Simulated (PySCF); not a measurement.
**C3H7FOSi: core binding energies at several levels of theory**

Aim: compute the core binding energies of C3H7FOSi (`C[C@@H]1O[SiH2][C@@H]1F`) at several levels, and see how far they spread and what each costs.

Programs: PySCF 2.14.0, with density-fitted response routines of our own. Each step states its level of theory. These are calculated values for one molecule in the gas phase, unless marked as measured. Atoms count from 0, in the outputs and in this text.

### 1 The starting structure

13 atoms, charge 0, multiplicity 1; geometry from: GFN2-xTB. The atoms were then displaced at random by about 0.01 Å, so the start is not that level's minimum.

Bonds of the start (Å): C0–C1 1.54, C1–O2 1.44, O2–Si3 1.60, Si3–C4 1.91, C4–F5 1.37, C4–C1 1.54, C0–H6 1.10, C0–H7 1.08, C0–H8 1.06, C1–H9 1.10, Si3–H10 1.46, Si3–H11 1.48, C4–H12 1.12.

### 2 Geometry optimisation at PBE0-D3(BJ)/def2-SVP

Job settings and geometry (Å):

```
{"job": {"xc": "PBE0", "basis": "def2-SVP", "d3": "d3bj", "grid": 1, "shake": 0.01, "kind": "geom"}, "charge": 0, "multiplicity": 1}
C      1.656500    -0.270380    -0.289610
C      0.448800     0.538280     0.226220
O     -0.110870    -0.071050     1.405820
Si    -1.527180    -0.499830     0.799270
C     -0.800330     0.478480    -0.674110
F     -0.599530    -0.151720    -1.869670
H      2.039390     0.231100    -1.186860
H      2.427870    -0.286250     0.460270
H      1.320740    -1.250330    -0.522800
H      0.749440     1.561120     0.495580
H     -1.711070    -1.932540     0.570660
H     -2.657720     0.157060     1.491880
H     -1.230210     1.479170    -0.916990
```

Launch:

```
> OMP_NUM_THREADS=1 python probes_run.py task.json out
```

This one command runs all jobs of the session in turn.

Log:

```text
step   0  E = -582.33377703  max force = 0.056176
step   1  E = -582.34242874  max force = 0.011475
step   2  E = -582.34293785  max force = 0.006262
step   3  E = -582.34306029  max force = 0.000906
step   4  E = -582.34306865  max force = 0.000389
optimisation converged
```

It took 42 s on 1 thread of Arm Neoverse V1, shared host; peak memory 0.49 GiB.

Along the way:

```
step  energy from step 0 (eV)  largest force component (eV/Å)
   0                   0.0000                          2.8887
   1                  -0.2354                          0.5901
   2                  -0.2493                          0.3220
   3                  -0.2526                          0.0466
   4                  -0.2528                          0.0200
```

Close pairs (by a distance rule), those that changed most:

```csv
bond,before (Å),after (Å),change (Å)
O2–Si3,1.599,1.692,+0.092
C0–H8,1.062,1.100,+0.038
C0–C1,1.542,1.509,-0.033
Si3–H10,1.462,1.492,+0.029
C0–H7,1.076,1.099,+0.023
C1–C4,1.541,1.556,+0.015
C4–H12,1.116,1.103,-0.013
Si3–H11,1.480,1.492,+0.012
```

The final coordinates are the input of the step that follows.

| at the end point | value |
| --- | --- |
| point group (found at 0.08 Å tolerance) | C1 |
| rotational constants (GHz, main isotopes) | 3.788, 2.988, 1.953 |
| dipole moment (D) | 0.87 |

### 3 Core-electron binding energies: SCAN, X2C

Job settings and geometry (Å):

```
{"job": {"kind": "xps"}, "charge": 0, "multiplicity": 1}
C      1.364407    -0.134416    -0.054260
C      0.239407     0.741737     0.439069
O     -0.325389     0.242546     1.671108
Si    -1.816698    -0.177319     0.992107
C     -1.015206     0.725517    -0.480946
F     -0.844870     0.075872    -1.675574
H      1.801795     0.277665    -0.975595
H      2.146090    -0.194546     0.716265
H      1.008933    -1.152212    -0.270637
H      0.608185     1.767150     0.618665
H     -2.050838    -1.641293     0.825672
H     -2.986128     0.443216     1.679667
H     -1.390288     1.742499    -0.683502
```

Level: delta-SCF UKS SCAN, pcX-2 on the ionised atom, pcseg-1 elsewhere, spin-free X2C.

Log:

```text
ground state, core basis on atom 0 (C), 154 functions
  cycle   1  E = -583.53386821  |g| = 7.66e-01
  cycle   2  E = -583.17090016  |g| = 1.54e+00
  cycle   3  E = -583.64079869  |g| = 2.02e-01
  cycle   4  E = -583.64826739  |g| = 8.23e-02
  cycle   5  E = -583.64950068  |g| = 2.26e-02
  cycle   6  E = -583.64958052  |g| = 8.30e-03
  cycle   7  E = -583.64959504  |g| = 1.26e-03
  cycle   8  E = -583.64959528  |g| = 6.49e-04
  cycle   9  E = -583.64959408  |g| = 1.03e-04
  E(ground) = -583.68792566 Eh
hole in C 1s of atom 0
  cycle   1  E = -572.40738730  |g| = 1.50e+00
  cycle   2  E = -571.81402306  |g| = 1.77e+00
  cycle   3  E = -572.91119278  |g| = 3.70e-01
  cycle   4  E = -572.92807728  |g| = 3.06e-01
  cycle   5  E = -572.96353681  |g| = 5.15e-02
  cycle   6  E = -572.96436282  |g| = 1.86e-02
  cycle   7  E = -572.96450809  |g| = 6.99e-03
  cycle   8  E = -572.96453192  |g| = 2.45e-03
  cycle   9  E = -572.96453453  |g| = 1.42e-03
  cycle  10  E = -572.96453638  |g| = 6.26e-04
  cycle  11  E = -572.96453656  |g| = 1.05e-04
  E(ion) = -573.00209454 Eh   <S^2> = 0.7676   hole on atom = 1.000   binding energy = 290.776 eV
ground state, core basis on atom 1 (C), 154 functions
  cycle   1  E = -583.65432783  |g| = 6.02e-02
  cycle   2  E = -583.65430124  |g| = 2.46e-02
  cycle   3  E = -583.65435256  |g| = 1.99e-02
  cycle   4  E = -583.65445233  |g| = 3.65e-03
  cycle   5  E = -583.65445412  |g| = 1.23e-03
  cycle   6  E = -583.65445638  |g| = 1.30e-04
  E(ground) = -583.69254217 Eh
hole in C 1s of atom 1
  cycle   1  E = -572.34036575  |g| = 1.51e+00
  cycle   2  E = -571.08490447  |g| = 2.24e+00
  cycle   3  E = -572.82913072  |g| = 4.66e-01
  cycle   4  E = -572.86975880  |g| = 3.36e-01
  cycle   5  E = -572.90774190  |g| = 7.44e-02
  cycle   6  E = -572.90981237  |g| = 2.29e-02
  cycle   7  E = -572.90998220  |g| = 1.26e-02
  cycle   8  E = -572.91005410  |g| = 4.27e-03
  cycle   9  E = -572.91006891  |g| = 2.52e-03
  cycle  10  E = -572.91007406  |g| = 1.06e-03
  cycle  11  E = -572.91007557  |g| = 2.53e-04
  E(ion) = -572.94704893 Eh   <S^2> = 0.7772   hole on atom = 1.000   binding energy = 292.400 eV
ground state, core basis on atom 2 (O), 154 functions
  cycle   1  E = -583.68286548  |g| = 1.01e-01
  cycle   2  E = -583.68171144  |g| = 9.18e-02
  cycle   3  E = -583.68252751  |g| = 6.40e-02
  cycle   4  E = -583.68323901  |g| = 5.17e-03
  cycle   5  E = -583.68324459  |g| = 1.07e-03
  cycle   6  E = -583.68324470  |g| = 1.88e-04
  E(ground) = -583.71876748 Eh
hole in O 1s of atom 2
  cycle   1  E = -563.08476867  |g| = 2.23e+00
  cycle   2  E = -562.40079696  |g| = 2.34e+00
  cycle   3  E = -563.83536338  |g| = 4.96e-01
  cycle   4  E = -563.88845922  |g| = 2.88e-01
  cycle   5  E = -563.91890383  |g| = 8.48e-02
  cycle   6  E = -563.92089251  |g| = 2.84e-02
  cycle   7  E = -563.92123507  |g| = 6.29e-03
  cycle   8  E = -563.92125158  |g| = 1.87e-03
  cycle   9  E = -563.92125431  |g| = 9.89e-04
  cycle  10  E = -563.92125414  |g| = 2.47e-04
  E(ion) = -563.95767354 Eh   <S^2> = 0.7638   hole on atom = 1.000   binding energy = 537.727 eV
ground state, core basis on atom 3 (Si), 165 functions
  cycle   1  E = -583.75010010  |g| = 2.99e-01
  cycle   2  E = -583.74663320  |g| = 1.64e-01
  cycle   3  E = -583.74424884  |g| = 1.94e-01
  cycle   4  E = -583.75140946  |g| = 1.56e-02
  cycle   5  E = -583.75144791  |g| = 3.18e-03
  cycle   6  E = -583.75145010  |g| = 9.08e-04
  cycle   7  E = -583.75145080  |g| = 3.06e-04
  E(ground) = -583.74829874 Eh
hole in Si 1s of atom 3
  cycle   1  E = -514.79831750  |g| = 4.35e+00
  cycle   2  E = -514.66416137  |g| = 2.27e+00
  cycle   3  E = -515.30173522  |g| = 1.03e+00
  cycle   4  E = -515.77483177  |g| = 4.61e-01
  cycle   5  E = -515.83287825  |g| = 2.11e-01
  cycle   6  E = -515.85122431  |g| = 6.47e-02
  cycle   7  E = -515.85259240  |g| = 2.81e-02
  cycle   8  E = -515.85283888  |g| = 9.26e-03
  cycle   9  E = -515.85287323  |g| = 2.89e-03
  cycle  10  E = -515.85287786  |g| = 6.60e-04
  cycle  11  E = -515.85287869  |g| = 2.85e-04
  E(ion) = -515.85721352 Eh   <S^2> = 0.7526   hole on atom = 1.000   binding energy = 1847.411 eV
hole in Si 2p of atom 3
  cycle   1  E = -579.45797942  |g| = 1.24e+00
  cycle   2  E = -579.20125440  |g| = 1.23e+00
  cycle   3  E = -579.68535946  |g| = 4.49e-01
  cycle   4  E = -579.76819102  |g| = 1.66e-01
  cycle   5  E = -579.77562434  |g| = 7.85e-02
  cycle   6  E = -579.77818346  |g| = 2.84e-02
  cycle   7  E = -579.77848966  |g| = 6.83e-03
  cycle   8  E = -579.77850173  |g| = 3.82e-03
  cycle   9  E = -579.77850793  |g| = 8.11e-04
  cycle  10  E = -579.77850849  |g| = 3.51e-04
  E(ion) = -579.78664613 Eh   <S^2> = 0.7527   hole on atom = 1.003   binding energy = 107.802 eV
  2p3/2 = 107.553 eV   2p1/2 = 108.178 eV
ground state, core basis on atom 4 (C), 154 functions
  cycle   1  E = -583.65554948  |g| = 6.35e-02
  cycle   2  E = -583.65546096  |g| = 3.87e-02
  cycle   3  E = -583.65557720  |g| = 3.32e-02
  cycle   4  E = -583.65576782  |g| = 7.42e-03
  cycle   5  E = -583.65578224  |g| = 1.77e-03
  cycle   6  E = -583.65578082  |g| = 4.00e-04
  E(ground) = -583.69378615 Eh
hole in C 1s of atom 4
  cycle   1  E = -572.33567350  |g| = 1.51e+00
  cycle   2  E = -568.95384499  |g| = 2.83e+00
  cycle   3  E = -572.43084242  |g| = 1.09e+00
  cycle   4  E = -572.82921302  |g| = 4.57e-01
  cycle   5  E = -572.90134507  |g| = 1.38e-01
  cycle   6  E = -572.90664039  |g| = 5.52e-02
  cycle   7  E = -572.90773149  |g| = 1.60e-02
  cycle   8  E = -572.90782512  |g| = 6.79e-03
  cycle   9  E = -572.90785141  |g| = 2.39e-03
  cycle  10  E = -572.90785554  |g| = 1.20e-03
  cycle  11  E = -572.90785619  |g| = 4.30e-04
  E(ion) = -572.94571403 Eh   <S^2> = 0.7742   hole on atom = 1.000   binding energy = 292.470 eV
ground state, core basis on atom 5 (F), 154 functions
  cycle   1  E = -583.69499282  |g| = 1.17e-01
  cycle   2  E = -583.69465494  |g| = 5.96e-02
  cycle   3  E = -583.69454679  |g| = 6.63e-02
  cycle   4  E = -583.69515142  |g| = 3.34e-03
  cycle   5  E = -583.69515214  |g| = 7.05e-04
  cycle   6  E = -583.69515326  |g| = 3.04e-04
  E(ground) = -583.73538843 Eh
hole in F 1s of atom 5
  cycle   1  E = -557.34488624  |g| = 2.58e+00
  cycle   2  E = -555.72524673  |g| = 2.66e+00
  cycle   3  E = -557.37605339  |g| = 1.33e+00
  cycle   4  E = -558.18424933  |g| = 4.09e-01
  cycle   5  E = -558.21770684  |g| = 2.38e-01
  cycle   6  E = -558.23929650  |g| = 6.11e-02
  cycle   7  E = -558.24090865  |g| = 6.10e-03
  cycle   8  E = -558.24092327  |g| = 2.95e-03
  cycle   9  E = -558.24092829  |g| = 8.17e-04
  cycle  10  E = -558.24092772  |g| = 2.87e-04
  E(ion) = -558.28670306 Eh   <S^2> = 0.7572   hole on atom = 1.000   binding energy = 692.494 eV
```

Wall time 56 s (1 thread of Arm Neoverse V1, shared host); peak memory 0.68 GiB.

The holes in one table. −ε is the ground-state orbital energy:

```
       hole  stands for                                        environment  ΔSCF (eV; 2p as the shell's mean)  −ε (eV)   ⟨S²⟩
  C1s on C0          C0                                      methyl carbon                             290.78    273.6  0.768
  C1s on C1          C1                                 sp3 CH bonded to O                             292.40    275.5  0.777
  O1s on O2          O2       oxygen bonded to C, Si, in a 4-membered ring                             537.73    516.5  0.764
Si1s on Si3         Si3  silicon bonded to C, O, 2 H, in a 4-membered ring                            1847.41   1794.1  0.753
Si2p on Si3         Si3  silicon bonded to C, O, 2 H, in a 4-membered ring                             107.76     96.9  0.753
  C1s on C4          C4                          sp3 CH bonded to F and Si                             292.47    275.7  0.774
  F1s on F5          F5                          fluorine on an sp3 carbon                             692.49    666.6  0.757
```

With the spin-orbit splitting: Si3 2p3/2 107.55, 2p1/2 108.18 eV. The table gives each 2p level as the mean over the whole 2p shell (two parts 2p3/2, one part 2p1/2), which differs a little from the single hole in the log.

### 4 Core holes by ΔSCF: B3LYP, X2C

Same as in step 3 but for these lines:

```diff
@@ -1,2 +1,2 @@
-{"job": {"kind": "xps"}, "charge": 0, "multiplicity": 1}
+{"job": {"kind": "xps", "xc": "B3LYP"}, "charge": 0, "multiplicity": 1}
 C      1.364407    -0.134416    -0.054260
```

Level: delta-SCF UKS B3LYP, pcX-2 on the ionised atom, pcseg-1 elsewhere, spin-free X2C.

Log:

```text
ground state, core basis on atom 0 (C), 154 functions
  cycle   1  E = -583.66781361  |g| = 7.87e-01
  cycle   2  E = -583.39529498  |g| = 1.42e+00
  cycle   3  E = -583.78256192  |g| = 1.43e-01
  cycle   4  E = -583.78606525  |g| = 6.55e-02
  cycle   5  E = -583.78685016  |g| = 1.38e-02
  cycle   6  E = -583.78687681  |g| = 5.22e-03
  cycle   7  E = -583.78688150  |g| = 4.40e-04
  E(ground) = -583.78711323 Eh
hole in C 1s of atom 0
  cycle   1  E = -572.54901923  |g| = 1.51e+00
  cycle   2  E = -572.10631840  |g| = 1.68e+00
  cycle   3  E = -573.06518601  |g| = 2.89e-01
  cycle   4  E = -573.08303312  |g| = 2.01e-01
  cycle   5  E = -573.09780751  |g| = 2.82e-02
  cycle   6  E = -573.09810378  |g| = 8.25e-03
  cycle   7  E = -573.09813612  |g| = 2.23e-03
  cycle   8  E = -573.09814101  |g| = 7.88e-04
  cycle   9  E = -573.09814240  |g| = 3.00e-04
  E(ion) = -573.09829815 Eh   <S^2> = 0.7596   hole on atom = 1.000   binding energy = 290.857 eV
ground state, core basis on atom 1 (C), 154 functions
  cycle   1  E = -583.79042719  |g| = 4.53e-02
  cycle   2  E = -583.79037640  |g| = 2.65e-02
  cycle   3  E = -583.79046822  |g| = 1.67e-02
  cycle   4  E = -583.79052704  |g| = 3.94e-03
  cycle   5  E = -583.79052937  |g| = 5.69e-04
  cycle   6  E = -583.79052946  |g| = 1.33e-04
  E(ground) = -583.79058298 Eh
hole in C 1s of atom 1
  cycle   1  E = -572.48226879  |g| = 1.52e+00
  cycle   2  E = -571.54728889  |g| = 2.08e+00
  cycle   3  E = -572.98728799  |g| = 3.92e-01
  cycle   4  E = -573.01901591  |g| = 2.65e-01
  cycle   5  E = -573.04345013  |g| = 4.54e-02
  cycle   6  E = -573.04425535  |g| = 1.46e-02
  cycle   7  E = -573.04433190  |g| = 3.88e-03
  cycle   8  E = -573.04434127  |g| = 1.75e-03
  cycle   9  E = -573.04434394  |g| = 8.22e-04
  cycle  10  E = -573.04434345  |g| = 1.72e-04
  E(ion) = -573.04431182 Eh   <S^2> = 0.7626   hole on atom = 1.000   binding energy = 292.421 eV
ground state, core basis on atom 2 (O), 154 functions
  cycle   1  E = -583.81817620  |g| = 7.17e-02
  cycle   2  E = -583.81774604  |g| = 6.16e-02
  cycle   3  E = -583.81817142  |g| = 3.70e-02
  cycle   4  E = -583.81839898  |g| = 3.41e-03
  cycle   5  E = -583.81840101  |g| = 8.11e-04
  cycle   6  E = -583.81840151  |g| = 1.31e-04
  E(ground) = -583.81851957 Eh
hole in O 1s of atom 2
  cycle   1  E = -563.23586994  |g| = 2.24e+00
  cycle   2  E = -562.73545629  |g| = 2.27e+00
  cycle   3  E = -564.02268291  |g| = 3.66e-01
  cycle   4  E = -564.05580461  |g| = 1.60e-01
  cycle   5  E = -564.06558913  |g| = 4.32e-02
  cycle   6  E = -564.06613256  |g| = 1.28e-02
  cycle   7  E = -564.06619693  |g| = 2.46e-03
  cycle   8  E = -564.06620016  |g| = 6.48e-04
  cycle   9  E = -564.06619991  |g| = 3.42e-04
  E(ion) = -564.06622328 Eh   <S^2> = 0.7576   hole on atom = 1.000   binding energy = 537.487 eV
ground state, core basis on atom 3 (Si), 165 functions
  cycle   1  E = -583.86044085  |g| = 1.73e-01
  cycle   2  E = -583.85960608  |g| = 9.68e-02
  cycle   3  E = -583.85978396  |g| = 8.61e-02
  cycle   4  E = -583.86113058  |g| = 1.12e-02
  cycle   5  E = -583.86114909  |g| = 1.53e-03
  cycle   6  E = -583.86114937  |g| = 3.23e-04
  E(ground) = -583.86120656 Eh
hole in Si 1s of atom 3
  cycle   1  E = -514.94594426  |g| = 4.39e+00
  cycle   2  E = -515.17060695  |g| = 2.09e+00
  cycle   3  E = -515.71571617  |g| = 8.10e-01
  cycle   4  E = -515.95412255  |g| = 4.07e-01
  cycle   5  E = -516.00952981  |g| = 1.35e-01
  cycle   6  E = -516.01733296  |g| = 3.29e-02
  cycle   7  E = -516.01770968  |g| = 1.04e-02
  cycle   8  E = -516.01774696  |g| = 2.84e-03
  cycle   9  E = -516.01775051  |g| = 6.49e-04
  cycle  10  E = -516.01775027  |g| = 1.46e-04
  E(ion) = -516.01776785 Eh   <S^2> = 0.7519   hole on atom = 1.000   binding energy = 1846.114 eV
hole in Si 2p of atom 3
  cycle   1  E = -579.57572314  |g| = 1.23e+00
  cycle   2  E = -579.52698912  |g| = 1.06e+00
  cycle   3  E = -579.85535702  |g| = 3.17e-01
  cycle   4  E = -579.89307712  |g| = 1.24e-01
  cycle   5  E = -579.89785623  |g| = 4.56e-02
  cycle   6  E = -579.89873707  |g| = 1.34e-02
  cycle   7  E = -579.89880739  |g| = 1.98e-03
  cycle   8  E = -579.89880823  |g| = 1.05e-03
  cycle   9  E = -579.89880882  |g| = 3.15e-04
  E(ion) = -579.89883599 Eh   <S^2> = 0.7530   hole on atom = 1.002   binding energy = 107.822 eV
  2p3/2 = 107.574 eV   2p1/2 = 108.194 eV
ground state, core basis on atom 4 (C), 154 functions
  cycle   1  E = -583.79192950  |g| = 4.99e-02
  cycle   2  E = -583.79176498  |g| = 4.36e-02
  cycle   3  E = -583.79205701  |g| = 2.04e-02
  cycle   4  E = -583.79212707  |g| = 4.25e-03
  cycle   5  E = -583.79213147  |g| = 1.18e-03
  cycle   6  E = -583.79213223  |g| = 1.86e-04
  E(ground) = -583.79192956 Eh
hole in C 1s of atom 4
  cycle   1  E = -572.47691328  |g| = 1.52e+00
  cycle   2  E = -569.86983189  |g| = 2.70e+00
  cycle   3  E = -572.78319485  |g| = 8.07e-01
  cycle   4  E = -572.97764996  |g| = 4.26e-01
  cycle   5  E = -573.04045587  |g| = 8.07e-02
  cycle   6  E = -573.04280523  |g| = 2.16e-02
  cycle   7  E = -573.04300406  |g| = 7.71e-03
  cycle   8  E = -573.04302826  |g| = 3.29e-03
  cycle   9  E = -573.04303265  |g| = 1.10e-03
  cycle  10  E = -573.04303329  |g| = 4.82e-04
  E(ion) = -573.04288787 Eh   <S^2> = 0.7619   hole on atom = 1.000   binding energy = 292.496 eV
ground state, core basis on atom 5 (F), 154 functions
  cycle   1  E = -583.83752487  |g| = 8.55e-02
  cycle   2  E = -583.83717907  |g| = 6.19e-02
  cycle   3  E = -583.83753908  |g| = 3.86e-02
  cycle   4  E = -583.83775715  |g| = 1.57e-03
  cycle   5  E = -583.83775722  |g| = 5.89e-04
  cycle   6  E = -583.83775711  |g| = 6.53e-05
  E(ground) = -583.83795310 Eh
hole in F 1s of atom 5
  cycle   1  E = -557.49770593  |g| = 2.60e+00
  cycle   2  E = -557.28630895  |g| = 2.24e+00
  cycle   3  E = -558.29387968  |g| = 5.18e-01
  cycle   4  E = -558.31272479  |g| = 4.67e-01
  cycle   5  E = -558.39862635  |g| = 7.27e-02
  cycle   6  E = -558.40041276  |g| = 2.80e-02
  cycle   7  E = -558.40076617  |g| = 3.64e-03
  cycle   8  E = -558.40077228  |g| = 1.01e-03
  cycle   9  E = -558.40077220  |g| = 3.67e-04
  E(ion) = -558.40087670 Eh   <S^2> = 0.7549   hole on atom = 1.000   binding energy = 692.178 eV
```

It took 71 s on 1 thread of Arm Neoverse V1, shared host; peak memory 0.68 GiB.

The holes in one table. −ε is the ground-state orbital energy:

```
       hole  stands for                                        environment  ΔSCF (eV; 2p as the shell's mean)  −ε (eV)   ⟨S²⟩
  C1s on C0          C0                                      methyl carbon                             290.86    276.9  0.760
  C1s on C1          C1                                 sp3 CH bonded to O                             292.42    278.8  0.763
  O1s on O2          O2       oxygen bonded to C, Si, in a 4-membered ring                             537.49    520.7  0.758
Si1s on Si3         Si3  silicon bonded to C, O, 2 H, in a 4-membered ring                            1846.11   1803.6  0.752
Si2p on Si3         Si3  silicon bonded to C, O, 2 H, in a 4-membered ring                             107.78     99.5  0.753
  C1s on C4          C4                          sp3 CH bonded to F and Si                             292.50    279.0  0.762
  F1s on F5          F5                          fluorine on an sp3 carbon                             692.18    672.1  0.755
```

With the spin-orbit splitting: Si3 2p3/2 107.57, 2p1/2 108.19 eV. The table gives each 2p level as the mean over the whole 2p shell (two parts 2p3/2, one part 2p1/2), which differs a little from the single hole in the log.

(Part 1 of 4 ends here.)
